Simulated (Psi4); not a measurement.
**BBr3 (boron tribromide): a chain of runs**

Wanted: a structure relaxation (singlet BBr3, CAM-B3LYP/def2-SVPD), then the energy (doublet [BBr3]+, UCAM-B3LYP/def2-SVPD), then a structure relaxation (doublet [BBr3]+, UCAM-B3LYP/def2-SVPD), then the energy (doublet [BBr3]−, UCAM-B3LYP/def2-SVPD), then a structure relaxation (doublet [BBr3]−, UCAM-B3LYP/def2-SVPD) of BBr3. 

The results are computed with Psi4 1.11.

## Step 1: The molecule

The species is BBr3 (4 atoms), meant as a singlet with charge 0. As SMILES, `BrB(Br)Br`. The coordinates come from a PBE0-D4/def2-TZVP relaxation. The run starts from this shape.

Bond lengths: Br1–B2 1.896 Å, B2–Br3 1.896 Å, B2–Br4 1.896 Å. Angles: Br1–B2–Br3 120.0°, Br1–B2–Br4 120.0°, Br3–B2–Br4 120.0°.

## Step 2: A structure relaxation at CAM-B3LYP/def2-SVPD (density fitting) (run 1)

job.py reads:

```python
import psi4

psi4.set_memory('1600 MB')
psi4.set_num_threads(1)
psi4.core.set_output_file('run.log', False)

mol = psi4.geometry("""
0 1
Br    -1.541210    -0.941020     0.579090
B      0.000010     0.000000     0.000000
Br     1.704030    -0.448850     0.700740
Br    -0.162830     1.389870    -1.279830
units angstrom
symmetry c1
""")

e_tot = psi4.optimize('cam-b3lyp/def2-SVPD', molecule=mol)
print(f'total energy {e_tot:.8f} hartree = {e_tot * 27.211386:.5f} eV')
print(mol.to_string(dtype='xyz', units='Angstrom'))
for k, v in sorted(psi4.core.scalar_variables().items()):
    print(f'{k:45s} {v:18.10f}')
```

On the command line:

```
$ python job.py
```

run.log:

```text
gradient() will perform analytic gradient computation.

   => Loading Basis Set <=

    Name: DEF2-SVPD
    Role: ORBITAL
    Keyword: BASIS

         ---------------------------------------------------------
                                   SCF
                              RKS Reference
                        1 Threads,   1525 MiB Core
         ---------------------------------------------------------

  ==> Geometry <==

    Molecular point group: c1
    Full point group: C1

    Geometry (in Angstrom), charge = 0, multiplicity = 1:

       Center              X                  Y                   Z               Mass
    ------------   -----------------  -----------------  -----------------  -----------------
         BR          -1.541207259128    -0.941020000000     0.579090000000    78.918337600000
         B            0.000012740872     0.000000000000     0.000000000000    11.009305360000
         BR           1.704032740872    -0.448850000000     0.700740000000    78.918337600000
         BR          -0.162827259128     1.389870000000    -1.279830000000    78.918337600000

  Running in c1 symmetry.

  Rotational constants: A =      0.03960  B =      0.03960  C =      0.01980 [cm^-1]
  Rotational constants: A =   1187.15262  B =   1187.13294  C =    593.57139 [MHz]
  Nuclear repulsion =  738.573182861789974

  Charge       = 0
  Multiplicity = 1
  Electrons    = 110
  Nalpha       = 55
  Nbeta        = 55

  ==> Algorithm <==

  SCF Algorithm Type is DF.
  DIIS enabled.
  MOM disabled.
  Fractional occupation disabled.
  Guess Type is SAD.
  Energy threshold   = 1.00e-08
  Density threshold  = 1.00e-08
  Integral threshold = 1.00e-12

  ==> Primary Basis <==

  Basis Set: DEF2-SVPD
    Blend: DEF2-SVPD
    Number of shells: 53
    Number of basis functions: 143
    Number of Cartesian functions: 157
    Spherical Harmonics?: true
    Max angular momentum: 2

  ==> DFT Potential <==

   => LibXC <=

    Version 7.1.2

   => Composite Functional: CAM-B3LYP <=

    CAM-B3LYP Hyb-GGA Exchange-Correlation Functional

    Deriv               =              1
    GGA                 =           TRUE
    Meta                =          FALSE

    Exchange Hybrid     =           TRUE
    MP2 Hybrid          =          FALSE

   => Exchange Functionals <=

    0.3500         Becke 88 [omega = 0.3300]
    0.4600   Short-range recipe for B88 functional - erf [omega = 0.3300]

   => Exact (HF) Exchange <=

    0.4600            HF,LR [omega = 0.3300]
    0.1900               HF

   => Correlation Functionals <=

    0.1900   Vosko, Wilk & Nusair (VWN5)
    0.8100   Lee, Yang & Parr

   => LibXC Density Thresholds  <==

    XC_HYB_GGA_XC_CAM_B3LYP:  1.00E-14

   => Molecular Quadrature <=

    Radial Scheme          =       TREUTLER
    Pruning Scheme         =           NONE
    Nuclear Scheme         =       TREUTLER

    Blocking Scheme        =         OCTREE
    BS radius alpha        =              1
    Pruning alpha          =              1
    Radial Points          =             75
    Spherical Points       =            302
    Total Points           =          86785
    Total Blocks           =            760
    Max Points             =            255
    Max Functions          =            123
    Weights Tolerance      =       1.00E-15

   => Loading Basis Set <=

    Name: (DEF2-SVPD AUX)
    Role: JKFIT
    Keyword: DF_BASIS_SCF

  ==> Integral Setup <==

  DFHelper Memory: AOs need 0.375 GiB; user supplied 0.871 GiB.
  SCF_SUBTYPE=INCORE selected. In-core MEM_DF algorithm will be used.
  Using in-core AOs.

  ==> MemDFJK: Density-Fitted J/K Matrices <==

    J tasked:                   Yes
    K tasked:                   Yes
    wK tasked:                  Yes
    Omega:                3.300E-01
    Memory [MiB]:               891
    Algorithm:                 Core
    Schwarz Cutoff:           1E-12
    Mask sparsity (%):       8.7241
    Fitting Condition:        1E-10

   => Auxiliary Basis Set <=

  Basis Set: (DEF2-SVPD AUX)
    Blend: DEF2-UNIVERSAL-JKFIT
    Number of shells: 205
    Number of basis functions: 873
    Number of Cartesian functions: 1202
    Spherical Harmonics?: true
    Max angular momentum: 5

  Cached 100.0% of DFT collocation blocks in 0.247 [GiB].

  Minimum eigenvalue in the overlap matrix is 5.1305683629E-04.
  Reciprocal condition number of the overlap matrix is 7.1757128962E-05.
    Using symmetric orthogonalization.

  ==> Pre-Iterations <==

  SCF Guess: Superposition of Atomic Densities via on-the-fly atomic UHF (no occupation information).

   -------------------------
    Irrep   Nso     Nmo
   -------------------------
     A        143     143
   -------------------------
    Total     143     143
   -------------------------

  ==> Iterations <==

                           Total Energy        Delta E     RMS |[F,P]|

[... 2 lines left out ...]
   @DF-RKS iter   2: -7746.25352189382465   -2.10821e-01   1.36553e-02 ADIIS/DIIS
[... 3 lines left out ...]
   @DF-RKS iter   6: -7746.83080463433907   -4.23889e-06   4.50527e-06 DIIS
[... 3 lines left out ...]
   @DF-RKS iter  10: -7746.83080518136558    1.81899e-12   2.44071e-09 DIIS
[... 38 lines left out ...]
    Nuclear Repulsion Energy =            738.5731828617899737
[... 3 lines left out ...]
    Empirical Dispersion Energy =           0.0000000000000000
[... 17 lines left out ...]
 Dipole Y            :         -0.0000062            0.0000000           -0.0000062
[... 122 lines left out ...]
	Measures of convergence in internal coordinates in au.
[... 136 lines left out ...]
                           Total Energy        Delta E     RMS |[F,P]|
[... 4 lines left out ...]
   @DF-RKS iter   3: -7746.83083933820490   -2.84321e-05   3.96959e-06 DIIS
[... 3 lines left out ...]
   @DF-RKS iter   7: -7746.83083948268904   -5.45697e-11   7.45451e-09 DIIS
[... 17 lines left out ...]
    Nuclear Repulsion Energy =            736.0645379090941560
[... 3 lines left out ...]
    Empirical Dispersion Energy =           0.0000000000000000
[... 17 lines left out ...]
 Dipole Y            :          0.0000135            0.0000032            0.0000167
[... 90 lines left out ...]
	Measures of convergence in internal coordinates in au.
[... 93 lines left out ...]
                           Total Energy        Delta E     RMS |[F,P]|
[... 4 lines left out ...]
   @DF-RKS iter   3: -7746.83083448897560   -1.04486e-06   7.75978e-07 DIIS
[... 3 lines left out ...]
  Energy and wave function converged.
[... 17 lines left out ...]
    One-Electron Energy =              -12247.7048972014526953
[... 3 lines left out ...]
    VV10 Nonlocal Energy =                  0.0000000000000000
[... 17 lines left out ...]
 Dipole Z            :         -0.0000298           -0.0001409           -0.0001707
[... 94 lines left out ...]
	   Step    Total Energy     Delta E     Max Force     RMS Force      Max Disp      RMS Disp
[... 90 lines left out ...]
   @DF-RKS iter   0: -7746.82988422972630   -7.74683e+03   4.90661e-04
[... 3 lines left out ...]
   @DF-RKS iter   4: -7746.83077359594427   -3.33528e-07   1.94654e-06 DIIS
[... 3 lines left out ...]
   @DF-RKS iter   8: -7746.83077364559540    4.54747e-12   2.44966e-09 DIIS
[... 17 lines left out ...]
    Nuclear Repulsion Energy =            736.4465184648847753
[... 3 lines left out ...]
    Empirical Dispersion Energy =           0.0000000000000000
[... 17 lines left out ...]
 Dipole Y            :         -0.0008066            0.0033094            0.0025028
[... 90 lines left out ...]
	Measures of convergence in internal coordinates in au.
[... 105 lines left out ...]
                           Total Energy        Delta E     RMS |[F,P]|
[... 4 lines left out ...]
   @DF-RKS iter   3: -7746.83084072676775   -8.84574e-07   3.34739e-06 DIIS
[... 3 lines left out ...]
   @DF-RKS iter   7: -7746.83084093306297   -2.81943e-11   8.91082e-09 DIIS
[... 17 lines left out ...]
    Nuclear Repulsion Energy =            736.5391785392516795
[... 3 lines left out ...]
    Empirical Dispersion Energy =           0.0000000000000000
[... 17 lines left out ...]
 Dipole Y            :         -0.0000185            0.0001077            0.0000892
[... 90 lines left out ...]
	Measures of convergence in internal coordinates in au.
[... 93 lines left out ...]
                           Total Energy        Delta E     RMS |[F,P]|
[... 4 lines left out ...]
   @DF-RKS iter   3: -7746.83084232843430   -1.21236e-09   1.22791e-07 DIIS
[... 3 lines left out ...]
  Energy and wave function converged.
[... 11 lines left out ...]
       1A   -482.889568     2A   -482.889564     3A   -482.889553
       4A    -62.563563     5A    -62.563559     6A    -62.563549
       7A    -56.397156     8A    -56.397152     9A    -56.397124
[... 14 lines of this table left out ...]
      52A     -0.386084    53A     -0.379722    54A     -0.379716
      55A     -0.353979

    Virtual:

      56A     -0.041275    57A      0.012895    58A      0.045248
      59A      0.045249    60A      0.048444    61A      0.067345
      62A      0.067349    63A      0.071808    64A      0.088337
[... 25 lines of this table left out ...]
     140A      3.691257   141A      3.793781   142A      3.793821
     143A      3.877503

    Final Occupation by Irrep:
              A
    DOCC [    55 ]
    NA   [    55 ]
    NB   [    55 ]

  @DF-RKS Final Energy: -7746.83084232870442

   => Energetics <=

    Nuclear Repulsion Energy =            736.5371049327156925
    One-Electron Energy =              -12247.6941678704333754
    Two-Electron Energy =                3981.8978115914724185
    DFT Exchange-Correlation Energy =    -217.5715909824582184
    Empirical Dispersion Energy =           0.0000000000000000
    VV10 Nonlocal Energy =                  0.0000000000000000
    Total Energy =                      -7746.8308423287044207

Computation Completed

Properties will be evaluated at   0.000000,   0.000000,   0.000000 [a0]

Properties computed using the SCF density matrix

 Multipole Moments:

 ------------------------------------------------------------------------------------
     Multipole            Electronic (a.u.)      Nuclear  (a.u.)        Total (a.u.)
 ------------------------------------------------------------------------------------

 L = 1.  Multiply by 2.5417464519 to convert [e a0] to [Debye]
 Dipole X            :         -0.0001629            0.0000211           -0.0001418
 Dipole Y            :         -0.0000970            0.0000078           -0.0000893
 Dipole Z            :          0.0000553            0.0000102            0.0000655
 Magnitude           :                                                    0.0001799

 ------------------------------------------------------------------------------------

	total time  =          6 seconds =       0.10 minutes

         ------------------------------------------------------------
                                   SCF GRAD
         ------------------------------------------------------------

  ==> Geometry <==

    Molecular point group: c1
    Full point group: C1

    Geometry (in Angstrom), charge = 0, multiplicity = 1:

       Center              X                  Y                   Z               Mass
    ------------   -----------------  -----------------  -----------------  -----------------
         BR          -1.545379340395    -0.943499906470     0.580593465540    78.918337600000
         B            0.000094941236     0.000035079921     0.000045980854    11.009305360000
         BR           1.708826765457    -0.450202202352     0.702789275451    78.918337600000
         BR          -0.163460669602     1.393697215085    -1.283389155436    78.918337600000

  Nuclear repulsion =  736.537104932715692

   => Molecular Quadrature <=

    Radial Scheme          =       TREUTLER
    Pruning Scheme         =           NONE
    Nuclear Scheme         =       TREUTLER

    Blocking Scheme        =         OCTREE
    BS radius alpha        =              1
    Pruning alpha          =              1
    Radial Points          =             75
    Spherical Points       =            302
    Total Points           =          86868
    Total Blocks           =            768
    Max Points             =            256
    Max Functions          =            123
    Weights Tolerance      =       1.00E-15

  -Total Gradient:
     Atom            X                  Y                   Z
    ------   -----------------  -----------------  -----------------
       1       -0.000003621544     0.000045143289    -0.000043684410
       2       -0.000046948590     0.000003518818    -0.000004052529
       3       -0.000007320445    -0.000048464914     0.000039961527
       4       -0.000056527975     0.000055636263    -0.000062406940

	total time  =          6 seconds =       0.10 minutes

    			-----------------------------------------

    			 OPTKING 3.0: for geometry optimizations

    			        with contributions from

    			-----------------------------------------

	                            ===> Fragment 1 <==

	 Z (Atomic Numbers)          Masses                          Geom
	      35.000000            78.918338         -2.92034371 -1.78295642  1.09716264
	       5.000000            11.009305          0.00017941  0.00006629  0.00008689
	      35.000000            78.918338          3.22921458 -0.85075886  1.32807925
	      35.000000            78.918338         -0.30889590  2.63370604 -2.42525402

	 - Coordinate -           - BOHR/RAD -       - ANG/DEG -
	 R(1,2)           =         3.593355           1.901522
	 R(2,3)           =         3.593624           1.901664
	 R(2,4)           =         3.593587           1.901644
[... 5 lines of this table left out ...]
	 O(4,2,1,3)       =        -0.000074          -0.004256

	        --- Internal Coordinate Step in ANG or DEG, aJ/ANG or AJ/DEG ---
	-------------------------------------------------------------------------------
	           Coordinate      Previous         Force          Change          New
	           ----------      --------        ------          ------        ------
	               R(1,2)       1.90152        0.00036        0.00006       1.90158
	               R(2,3)       1.90166       -0.00045       -0.00009       1.90158
	               R(2,4)       1.90164       -0.00052       -0.00009       1.90155
[... 5 lines of this table left out ...]
	           O(4,2,1,3)      -0.00426        0.00000       -0.00010      -0.00436
	-------------------------------------------------------------------------------

	                                 ==> Convergence Check <==

	Measures of convergence in internal coordinates in au.

	Criteria marked as inactive (o), active & met (*), and active & unmet ( ).

	----------------------------------------------------------------------------------------------
	   Step    Total Energy     Delta E     Max Force     RMS Force      Max Disp      RMS Disp
	----------------------------------------------------------------------------------------------
	  Convergence Criteria     1.00e-06 *    3.00e-04 *             o    1.20e-03 *             o
	----------------------------------------------------------------------------------------------
	     6   -7746.83084233   -1.40e-06      1.09e-04 *    5.46e-05 o    2.19e-04 *    1.26e-04 o  ~
	----------------------------------------------------------------------------------------------

Next Geometry in Ang
	Fragment 1 (Ang)

	   Br  -1.5454765683  -0.9435460481   0.5806177168
	    B   0.0000552211   0.0000052806   0.0000670268
	   Br   1.7087997198  -0.4500560834   0.7026526213
	   Br  -0.1632966759   1.3936270371  -1.2832977985

    Final optimized geometry and variables:
    Molecular point group: c1
    Full point group: C1

    Geometry (in Angstrom), charge = 0, multiplicity = 1:

    BR          -1.545379340395    -0.943499906470     0.580593465540
    B            0.000094941236     0.000035079921     0.000045980854
    BR           1.708826765457    -0.450202202352     0.702789275451
    BR          -0.163460669602     1.393697215085    -1.283389155436

[set-up sections that repeat, and orbital energies of the middle runs, are left out above]
```

It took 82 s on 1 thread of Intel Xeon Platinum 8375C at 2.90GHz (Ice Lake), shared host; peak memory 0.99 GiB.

Steps, from the record of the run:

```csv
step,energy from the first frame kept (eV),largest force (eV/Å)
0,0.0000,0.1253
1,-0.0009,0.0333
2,-0.0008,0.0067
3,0.0009,0.1394
4,-0.0010,0.0060
5,-0.0010,0.0052
```

After the run. Bond lengths: Br1–B2 1.902 Å, B2–Br3 1.902 Å, B2–Br4 1.902 Å. Angles: Br1–B2–Br3 120.0°, Br1–B2–Br4 120.0°, Br3–B2–Br4 120.0°.

## Step 3: The doublet cation: the energy at UCAM-B3LYP/def2-SVPD (density fitting) (run 2)

input.dat reads:

```
memory 1.6 GB

molecule molecule1 {
  1 2
  Br    -2.92034874    -1.78295660     1.09716176
  B      0.00017385     0.00006614     0.00008693
  Br     3.22920936    -0.85075848     1.32807873
  Br    -0.30890030     2.63370563    -2.42525372
  units bohr
  symmetry c1
}

set {
  basis def2-SVPD
  reference uks
}

e_tot = energy('cam-b3lyp')
print_variables()
```

On the command line:

```
$ psi4 -i input.dat -o output.dat -n 1
```

output.dat, cut to the lines that bear on the results:

```text
[...]
  Running in c1 symmetry.
[...]
  Nuclear repulsion =  736.537186513615438
[...]
  Multiplicity = 2
[...]
  Nalpha       = 55
  Nbeta        = 54
[...]
    Number of basis functions: 143
[...]
   @DF-UKS iter   1: -7745.75657955563929   -3.25054e+00   1.54203e-02 ADIIS/DIIS
[...]
   @DF-UKS iter   8: -7746.44038481450207   -3.00370e-08   4.94049e-07 DIIS
[...]
   @S^2 Observed:                7.555543676E-01
[...]
  @DF-UKS Final Energy: -7746.44038481450207
   => Energetics <=
    Nuclear Repulsion Energy =            736.5371865136154383
    One-Electron Energy =              -12222.5181749207422399
    Two-Electron Energy =                3956.9034540654279226
    DFT Exchange-Correlation Energy =    -217.3628504728024495
    Empirical Dispersion Energy =           0.0000000000000000
    VV10 Nonlocal Energy =                  0.0000000000000000
    Total Energy =                      -7746.4403848145011580
[...]
```

Wall time 13 s (1 thread of Intel Xeon Platinum 8375C at 2.90GHz (Ice Lake), shared host); peak memory 0.92 GiB.

[end of part 1 of 3]
